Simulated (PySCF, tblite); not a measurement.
# CH₁₄GeOSi₄: geometry, infrared bands and NMR shifts

What infrared bands and NMR shifts should CH₁₄GeOSi₄ (`[SiH3]O[SiH2][Si@H]([SiH3])[CH2][GeH3]`) show?

Programs: tblite 0.8.0 and PySCF 2.14.0, with density-fitted response routines of our own. Each step states its level of theory. These are calculated values for one molecule in the gas phase, unless marked as measured. Atoms are numbered from 0 throughout.

### 1 The molecule as given

21 atoms, charge 0, multiplicity 1; geometry from: force field or distance geometry start.

Bonds of the start (Å): Si0–O1 1.71, O1–Si2 1.70, Si2–Si3 2.26, Si3–Si4 2.21, Si3–C5 1.86, C5–Ge6 1.95, Si0–H7 1.46, Si0–H8 1.48, Si0–H9 1.46, Si2–H10 1.45, Si2–H11 1.48, Si3–H12 1.47, Si4–H13 1.47, Si4–H14 1.47, Si4–H15 1.46, C5–H16 1.11, C5–H17 1.10, Ge6–H18 1.56, Ge6–H19 1.55, Ge6–H20 1.54.

### 2 Relaxing the molecule with GFN2-xTB

The job: settings as JSON, then the geometry in Å.

```
{"job": {"kind": "relax", "xc": "GFN2-xTB", "basis": "xTB"}, "charge": 0, "multiplicity": 1}
Si     3.571600    -1.630900    -0.330000
O      2.297600    -0.549400    -0.707400
Si     1.411800    -0.017900     0.639300
Si    -0.589100     0.607600    -0.210100
Si    -0.489500     2.761700    -0.687100
C     -2.002700     0.186000     0.923200
Ge    -3.037700    -1.229500     0.064700
H      3.115100    -2.889600     0.254000
H      4.205200    -1.975100    -1.620300
H      4.622100    -1.038600     0.497200
H      1.266000    -0.989300     1.710500
H      1.993000     1.198500     1.239200
H     -0.801900    -0.152200    -1.449500
H     -1.450900     3.546200     0.095000
H      0.853400     3.236200    -0.331100
H     -0.716700     2.920300    -2.117900
H     -2.648400     1.072800     1.070300
H     -1.664100    -0.219800     1.892700
H     -2.256600    -1.809600    -1.149900
H     -4.395300    -0.638900    -0.382200
H     -3.291700    -2.371500     1.063300
```

Run with:

```bash
> OMP_NUM_THREADS=1 python probes_run.py task.json out
```

This one command runs all jobs of the session in turn.

The program printed:

```text
step      E/eV     max force
  0    -604.68732    2.713
  1    -604.90172    1.906
  2    -605.07725    1.086
  3    -605.15266    1.085
  4    -605.26342    0.504
  5    -605.30384    0.486
  6    -605.36103    0.398
  7    -605.38830    0.341
  8    -605.41638    0.390
  9    -605.43933    0.370
 10    -605.46412    0.387
 11    -605.49143    0.364
 12    -605.51443    0.333
 13    -605.52817    0.283
 14    -605.53850    0.205
 15    -605.54800    0.268
 16    -605.55619    0.281
 17    -605.56450    0.221
 18    -605.57253    0.211
 19    -605.58011    0.175
 20    -605.58737    0.214
 21    -605.59320    0.181
 22    -605.59751    0.171
 23    -605.60147    0.154
 24    -605.60578    0.170
 25    -605.61101    0.191
 26    -605.61681    0.195
 27    -605.62162    0.181
 28    -605.62479    0.118
 29    -605.62718    0.104
 30    -605.62941    0.099
 31    -605.63160    0.147
 32    -605.63380    0.143
 33    -605.63567    0.128
 34    -605.63703    0.071
 35    -605.63820    0.088
 36    -605.63945    0.091
 37    -605.64079    0.130
 38    -605.64206    0.122
 39    -605.64313    0.072
 40    -605.64410    0.081
 41    -605.64532    0.098
 42    -605.64689    0.084
 43    -605.64841    0.107
 44    -605.64957    0.095
 45    -605.65047    0.097
 46    -605.65133    0.085
 47    -605.65226    0.058
 48    -605.65330    0.072
 49    -605.65447    0.090
 50    -605.65575    0.122
 51    -605.65701    0.123
 52    -605.65831    0.088
 53    -605.65975    0.092
 54    -605.66078    0.106
 55    -605.66152    0.084
 56    -605.66220    0.057
 57    -605.66283    0.071
 58    -605.66347    0.071
 59    -605.66407    0.079
 60    -605.66465    0.060
 61    -605.66527    0.054
 62    -605.66598    0.066
 63    -605.66667    0.065
 64    -605.66727    0.063
 65    -605.66792    0.057
 66    -605.66885    0.073
 67    -605.67020    0.099
 68    -605.67171    0.098
 69    -605.67292    0.073
 70    -605.67376    0.067
 71    -605.67459    0.068
 72    -605.67574    0.106
 73    -605.67710    0.111
 74    -605.67827    0.058
 75    -605.67890    0.051
 76    -605.67940    0.047
 77    -605.68017    0.061
 78    -605.68119    0.069
 79    -605.68226    0.066
 80    -605.68322    0.078
 81    -605.68405    0.054
 82    -605.68491    0.061
 83    -605.68582    0.068
 84    -605.68697    0.079
 85    -605.68840    0.087
 86    -605.69013    0.087
 87    -605.69231    0.123
 88    -605.69506    0.140
 89    -605.69756    0.178
 90    -605.70145    0.232
 91    -605.69642    0.300
 92    -605.70476    0.339
 93    -605.70597    0.399
 94    -605.71129    0.106
 95    -605.71567    0.193
 96    -605.72107    0.149
 97    -605.73169    0.146
 98    -605.73738    0.178
 99    -605.74175    0.137
100    -605.74388    0.091
101    -605.74697    0.122
102    -605.74859    0.111
103    -605.75083    0.096
104    -605.75273    0.078
105    -605.75404    0.075
106    -605.75532    0.068
107    -605.75656    0.080
108    -605.75753    0.084
109    -605.75835    0.072
110    -605.75915    0.062
111    -605.75987    0.056
112    -605.76057    0.076
113    -605.76123    0.061
114    -605.76202    0.069
115    -605.76294    0.049
116    -605.76357    0.079
117    -605.76432    0.077
118    -605.76503    0.079
119    -605.76565    0.049
120    -605.76618    0.053
121    -605.76676    0.074
122    -605.76751    0.093
123    -605.76859    0.092
124    -605.76988    0.106
125    -605.77125    0.088
126    -605.77241    0.073
127    -605.77349    0.064
128    -605.77439    0.098
129    -605.77550    0.103
130    -605.77651    0.078
131    -605.77764    0.078
132    -605.77826    0.081
133    -605.77904    0.063
134    -605.77955    0.039
135    -605.78036    0.055
136    -605.78110    0.075
137    -605.78176    0.065
138    -605.78223    0.049
139    -605.78259    0.046
140    -605.78298    0.060
141    -605.78338    0.060
142    -605.78389    0.043
143    -605.78443    0.061
144    -605.78514    0.088
145    -605.78602    0.091
146    -605.78681    0.069
147    -605.78728    0.044
148    -605.78760    0.063
149    -605.78800    0.061
150    -605.78900    0.066
151    -605.78965    0.075
152    -605.79060    0.059
153    -605.79141    0.047
154    -605.79250    0.074
155    -605.79356    0.072
156    -605.79456    0.076
157    -605.79531    0.077
158    -605.79592    0.078
159    -605.79642    0.056
160    -605.79703    0.055
161    -605.79782    0.050
162    -605.79840    0.050
163    -605.79885    0.055
164    -605.79926    0.057
165    -605.79967    0.046
166    -605.80007    0.048
167    -605.80053    0.046
168    -605.80134    0.061
169    -605.80210    0.081
170    -605.80328    0.104
171    -605.80470    0.097
172    -605.80663    0.092
173    -605.80886    0.128
174    -605.81099    0.149
175    -605.81191    0.126
176    -605.81383    0.105
177    -605.81459    0.053
178    -605.81555    0.056
179    -605.81638    0.078
180    -605.81783    0.099
181    -605.81955    0.118
182    -605.82169    0.121
183    -605.82371    0.109
184    -605.82547    0.099
185    -605.82680    0.107
186    -605.82788    0.085
187    -605.82896    0.080
188    -605.82994    0.061
189    -605.83069    0.085
190    -605.83135    0.091
191    -605.83206    0.072
192    -605.83268    0.053
193    -605.83314    0.048
194    -605.83345    0.040
195    -605.83367    0.039
196    -605.83390    0.037
197    -605.83418    0.040
198    -605.83449    0.040
199    -605.83478    0.045
200    -605.83505    0.051
201    -605.83532    0.052
202    -605.83560    0.043
203    -605.83589    0.035
204    -605.83620    0.054
205    -605.83660    0.078
206    -605.83717    0.079
207    -605.83807    0.046
208    -605.83848    0.040
209    -605.83886    0.050
210    -605.83918    0.054
211    -605.83961    0.066
212    -605.84004    0.049
213    -605.84055    0.055
214    -605.84090    0.048
215    -605.84122    0.044
216    -605.84157    0.040
217    -605.84193    0.055
218    -605.84227    0.058
219    -605.84264    0.053
220    -605.84301    0.045
221    -605.84329    0.037
222    -605.84347    0.039
223    -605.84365    0.030
224    -605.84389    0.035
225    -605.84428    0.049
226    -605.84472    0.064
227    -605.84520    0.076
228    -605.84565    0.070
229    -605.84617    0.055
230    -605.84678    0.071
231    -605.84743    0.067
232    -605.84793    0.063
233    -605.84837    0.044
234    -605.84868    0.034
235    -605.84892    0.037
236    -605.84918    0.032
237    -605.84940    0.036
238    -605.84962    0.034
239    -605.84982    0.037
240    -605.85004    0.034
241    -605.85030    0.034
242    -605.85055    0.037
243    -605.85078    0.026
244    -605.85095    0.026
245    -605.85112    0.025
246    -605.85128    0.028
247    -605.85139    0.021
248    -605.85146    0.018
249    -605.85152    0.020
250    -605.85157    0.022
251    -605.85163    0.019
252    -605.85170    0.023
253    -605.85178    0.022
254    -605.85185    0.020
255    -605.85192    0.029
256    -605.85200    0.031
257    -605.85211    0.026
258    -605.85221    0.027
259    -605.85229    0.018
260    -605.85235    0.021
261    -605.85240    0.023
262    -605.85245    0.018
263    -605.85251    0.015
264    -605.85256    0.015
265    -605.85261    0.015
266    -605.85266    0.016
267    -605.85270    0.018
268    -605.85275    0.016
269    -605.85279    0.015
270    -605.85284    0.017
271    -605.85290    0.023
272    -605.85297    0.027
273    -605.85305    0.028
274    -605.85312    0.025
275    -605.85321    0.022
276    -605.85331    0.027
277    -605.85341    0.024
278    -605.85350    0.017
279    -605.85355    0.024
280    -605.85359    0.013
281    -605.85362    0.012
282    -605.85368    0.016
283    -605.85373    0.020
284    -605.85378    0.018
285    -605.85383    0.014
286    -605.85388    0.018
287    -605.85393    0.019
288    -605.85398    0.017
289    -605.85402    0.014
290    -605.85406    0.009
```

Hardware: 1 thread of Intel Xeon at 2.50GHz, shared host.

Relaxation path: (not every step is listed)

```
step  energy from step 0 (eV)  largest force (eV/Å)
   0                   0.0000                2.7130
   1                  -0.2144                1.9065
   2                  -0.3899                1.0863
   3                  -0.4653                1.0850
   4                  -0.5761                0.5039
   5                  -0.6165                0.4857
   6                  -0.6737                0.3976
   7                  -0.7010                0.3408
   8                  -0.7291                0.3895
  35                  -0.9509                0.0883
  62                  -0.9787                0.0664
  89                  -1.0102                0.1780
 116                  -1.0762                0.0786
 143                  -1.0971                0.0609
 170                  -1.1160                0.1037
 197                  -1.1469                0.0401
 224                  -1.1566                0.0351
 251                  -1.1643                0.0194
 278                  -1.1662                0.0166
 285                  -1.1665                0.0142
 286                  -1.1666                0.0184
 287                  -1.1666                0.0187
 288                  -1.1667                0.0166
 289                  -1.1667                0.0145
 290                  -1.1667                0.0092
```

Distances of close pairs at the start and the end, largest changes first:

```
   bond  before (Å)  after (Å)  change (Å)
Si3–Si4       2.209      2.334      +0.125
 Si0–O1       1.713      1.613      -0.101
 O1–Si2       1.697      1.628      -0.069
Ge6–H18       1.556      1.497      -0.059
 Si3–C5       1.860      1.919      +0.059
Si2–Si3       2.262      2.314      +0.052
Ge6–H19       1.546      1.496      -0.051
Ge6–H20       1.538      1.503      -0.035
```

The final coordinates are the input of the step that follows.

### 3 Vibrational analysis with GFN2-xTB

The job: settings as JSON, then the geometry in Å.

```
{"job": {"kind": "ir", "xc": "GFN2-xTB", "basis": "xTB"}, "charge": 0, "multiplicity": 1}
Si     3.666971    -0.648699    -0.596855
O      2.322651    -0.670629     0.293699
Si     0.828199    -0.994560     0.852159
Si    -0.562318     0.326367    -0.442979
Si     0.161846     2.487931    -0.942600
C     -2.278046     0.447181     0.407722
Ge    -3.031412    -1.282907     0.934399
H      3.977050    -2.024319    -0.981089
H      3.380420     0.180791    -1.768335
H      4.691588    -0.070126     0.267063
H      0.670708    -2.453820     0.764583
H      0.923910    -0.650510     2.278305
H     -0.862097    -0.367271    -1.726227
H     -0.312089     3.487779     0.024515
H      1.624671     2.570130    -0.937955
H     -0.270052     2.991712    -2.252503
H     -2.976351     0.940427    -0.268370
H     -2.212921     1.076997     1.295852
H     -2.221908    -1.938410     2.009605
H     -3.098210    -2.241001    -0.212113
H     -4.431531    -1.150120     1.464762
```

The program printed:

```text
mode    cm-1     km/mol
  1      -9.0      0.35
  2      16.5      0.37
  3      19.6      0.03
  4      34.7      0.86
  5      44.2      0.23
  6      60.0      0.42
  7      70.0      1.81
  8      78.6      1.68
  9     110.2      1.86
 10     131.2      4.05
 11     147.3      3.09
 12     183.1      1.81
 13     361.3     12.58
 14     379.4      9.10
 15     420.4      9.35
 16     428.3     15.24
 17     446.7     46.71
 18     479.2     45.92
 19     489.9      6.88
 20     555.5      2.86
 21     583.4    115.06
 22     593.1     43.55
 23     604.4    149.50
 24     609.7    122.70
 25     619.1    206.17
 26     628.5     98.93
 27     705.9    625.15
 28     722.9    170.85
 29     739.7    236.76
 30     770.6    156.92
 31     782.9    330.83
 32     786.5    624.49
 33     793.3     59.37
 34     807.1    407.74
 35     813.8    128.14
 36     825.8    109.37
 37     828.4    310.61
 38     867.1    117.74
 39     871.3     92.77
 40    1009.6      7.00
 41    1102.1    696.97
 42    1106.4      8.88
 43    1444.2      0.27
 44    1946.7    242.67
 45    2018.1    123.11
 46    2032.4    456.56
 47    2063.2    468.57
 48    2150.3    345.97
 49    2179.9    132.84
 50    2198.7    398.84
 51    2210.0    300.29
 52    2235.1    380.35
 53    2244.7    230.93
 54    2265.2    358.47
 55    2285.1    180.26
 56    2951.9     40.22
 57    2966.3     21.95
```

Which atoms move in the most intense modes:

```
cm⁻¹  km/mol                                   atoms
 706   625.1   H11 17 %, H12 15 %, C5 14 %, H10 14 %
 786   624.5                        H8 32 %, H7 18 %
 807   407.7  H10 20 %, H11 20 %, H19 14 %, H20 13 %
1102   697.0                                 O1 72 %
2032   456.6            H18 41 %, H20 36 %, H19 19 %
2063   468.6                      H19 59 %, H18 36 %
2199   398.8                                H13 89 %
2235   380.4                       H14 65 %, H8 27 %
```

### 4 Shielding tensors: PBE0/pcSseg-1

Same as in step 3 but for these lines:

```diff
@@ -1,2 +1,2 @@
-{"job": {"kind": "ir", "xc": "GFN2-xTB", "basis": "xTB"}, "charge": 0, "multiplicity": 1}
+{"job": {"kind": "nmr", "xc": "PBE0", "basis": "pcSseg-1"}, "charge": 0, "multiplicity": 1}
 Si     3.666971    -0.648699    -0.596855
```

With the program's defaults for keys left out, this is: GIAO PBE0/pcSseg-1 NMR shielding, non-relativistic, gas phase.

The program printed:

```text
coarse grid: 78032 points
cycle   1  E = -3355.4549396717  dE = -4.250e-01  |g| = 1.160e+00  |ddm| = 4.177e+00
cycle   2  E = -3355.2133871243  dE =  2.416e-01  |g| = 1.570e+00  |ddm| = 2.033e+00
cycle   3  E = -3355.6010979919  dE = -3.877e-01  |g| = 2.573e-01  |ddm| = 1.586e+00
cycle   4  E = -3355.6116112807  dE = -1.051e-02  |g| = 7.247e-02  |ddm| = 2.257e-01
cycle   5  E = -3355.6121809957  dE = -5.697e-04  |g| = 1.486e-02  |ddm| = 5.727e-02
cycle   6  E = -3355.6122336032  dE = -5.261e-05  |g| = 5.180e-03  |ddm| = 2.054e-02
cycle   7  E = -3355.6122398569  dE = -6.254e-06  |g| = 9.247e-04  |ddm| = 5.529e-03
final grid: 158368 points
cycle   8  E = -3355.6121673572  dE = -7.814e-08  |g| = 1.007e-03  |ddm| = 2.960e-03
cycle   9  E = -3355.6121672257  dE =  1.315e-07  |g| = 1.289e-03  |ddm| = 2.085e-03
cycle  10  E = -3355.6121675580  dE = -3.323e-07  |g| = 1.200e-04  |ddm| = 1.175e-03
cycle  11  E = -3355.6121675612  dE = -3.160e-09  |g| = 3.356e-05  |ddm| = 1.431e-04
cycle  12  E = -3355.6121675613  dE = -1.755e-10  |g| = 4.419e-06  |ddm| = 2.957e-05
converged SCF energy = -3355.6121675613

GIAO shielding tensors (ppm)
atom      isotropic    diamagn.    paramagn.     s11        s22        s33       span
  0 Si     392.484     880.619    -488.134    355.014    358.425    464.015    109.001
  1 O      343.947     399.607     -55.660    234.261    391.587    405.991    171.730
  2 Si     375.700     880.545    -504.846    317.065    353.469    456.565    139.500
  3 Si     432.134     883.869    -451.735    391.625    424.423    480.354     88.729
  4 Si     462.246     881.617    -419.371    436.173    464.598    485.967     49.794
  5 C      200.455     256.536     -56.080    194.618    198.747    208.001     13.383
  6 Ge    1556.839    2755.205   -1198.365   1475.644   1501.820   1693.054    217.410
  7 H       26.651      28.848      -2.197     23.145     24.884     31.925      8.780
  8 H       26.658      30.800      -4.142     22.564     26.543     30.868      8.305
  9 H       26.653      28.570      -1.916     23.144     24.655     32.160      9.016
 10 H       25.814      30.418      -4.603     21.292     26.693     29.458      8.165
 11 H       26.041      30.528      -4.487     21.848     26.466     29.810      7.962
 12 H       27.391      32.658      -5.267     23.991     26.556     31.627      7.636
 13 H       28.173      30.067      -1.895     24.594     26.418     33.507      8.913
 14 H       28.022      30.686      -2.664     23.674     26.886     33.507      9.833
 15 H       27.967      29.732      -1.765     24.538     25.473     33.889      9.351
 16 H       31.712      31.170       0.541     24.891     30.189     40.055     15.164
 17 H       31.931      32.747      -0.816     25.828     30.346     39.620     13.792
 18 H       28.542      29.367      -0.825     21.398     24.903     39.324     17.926
 19 H       28.289      29.383      -1.094     21.504     23.940     39.423     17.919
 20 H       27.936      28.101      -0.165     20.799     22.264     40.745     19.947
```

Wall time 2.6 min (1 thread of Intel Xeon at 2.50GHz, shared host); peak memory 1.1 GiB.

The references, computed at this level on geometries of the same kind, shield at (ppm): ¹H TMS 31.72, ¹³C TMS 186.9, ²⁹Si TMS 349.2, ¹⁷O H2O 336.1, ⁷³Ge GeMe4 1331. Their shielding less the atom's gives the shift. The references are single molecules in the gas phase, so shifts against H2O, NH3, PH3, H3PO4 or CFCl3 are not on the usual liquid scales and can be off by tens of ppm. Atoms listed in one row are averaged.

```
        atoms                                 environment  σ (ppm)  δ (ppm)
           C5                 sp3 CH2 bonded to Ge and Si    200.5    -13.5
          H10       hydrogen on a silicon bonded to O, Si    25.81     5.90
          H11       hydrogen on a silicon bonded to O, Si    26.04     5.68
   H7, H8, H9           hydrogen on a silicon bonded to O    26.65     5.06
          H12     hydrogen on a silicon bonded to C, 2 Si    27.39     4.33
H13, H14, H15          hydrogen on a silicon bonded to Si    28.05     3.66
H18, H19, H20         hydrogen on a germanium bonded to C    28.26     3.46
          H16  hydrogen on an sp3 CH2 bonded to Ge and Si    31.71     0.01
          H17  hydrogen on an sp3 CH2 bonded to Ge and Si    31.93    -0.21
          Si2                silicon bonded to O, Si, 2 H    375.7    -26.5
          Si0                    silicon bonded to O, 3 H    392.5    -43.3
          Si3                silicon bonded to C, 2 Si, H    432.1    -83.0
          Si4                   silicon bonded to Si, 3 H    462.2   -113.1
           O1                       oxygen bonded to 2 Si    343.9     -7.9
          Ge6                  germanium bonded to C, 3 H     1557     -226
```

Charges from the same density, by scheme (e):

```
atoms  Mulliken    IAO  Hirshfeld  ESP fit
  Si0      0.74   0.89       0.39     0.60
   O1     -0.72  -0.90      -0.31    -0.40
  Si2      0.69   0.74       0.31     0.39
  Si3      0.02   0.28       0.18     0.19
  Si4      0.25   0.30       0.21     0.18
   C5     -0.79  -0.76      -0.24    -0.43
  Ge6      0.21   0.48       0.30     0.30
```

Mayer bond orders: Si0–O1 0.94, O1–Si2 0.90, Si2–Si3 0.88, Si3–Si4 0.90, Si3–C5 0.86, C5–Ge6 0.95.

### 5 What came out

| quantity | value |
| --- | --- |
| strongest single infrared mode (GFN2-xTB) | 1102 cm⁻¹, 697 km/mol |
| zero-point energy (GFN2-xTB) | 78.4 kcal/mol |
| ¹³C shifts against TMS (PBE0/pcSseg-1) | -13.5 ppm |
| ¹H shifts against TMS (PBE0/pcSseg-1, means over atoms taken as alike) | 5.90, 5.68, 5.06, 4.33, 3.66, 3.46, 0.01, -0.21 ppm |
| ²⁹Si shifts against TMS (PBE0/pcSseg-1) | -26.5, -43.3, -83.0, -113.1 ppm |
| ¹⁷O shifts against H2O (PBE0/pcSseg-1) | -7.9 ppm |
| ⁷³Ge shifts against GeMe4 (PBE0/pcSseg-1) | -226 ppm |

In words: Relaxing lowered the energy by 1.167 eV in 290 steps; the close pair that moved most is Si3–Si4, from 2.209 to 2.334 Å. The lowest mode is slightly imaginary (9i cm⁻¹), a soft motion within the noise of the Hessian, so the minimum is not strictly shown. The strongest single mode, at 1102 cm⁻¹, moves mainly O1. GFN2-xTB is a fitted tight-binding method: band positions and strengths are rough. Its intensities can rank the bands wrongly. At PBE0/pcSseg-1: The largest span, 217 ppm, is at Ge6, where the paramagnetic term is -1198 ppm. Spin-orbit coupling is left out, which matters for shieldings and couplings at and beside the heavy atoms.
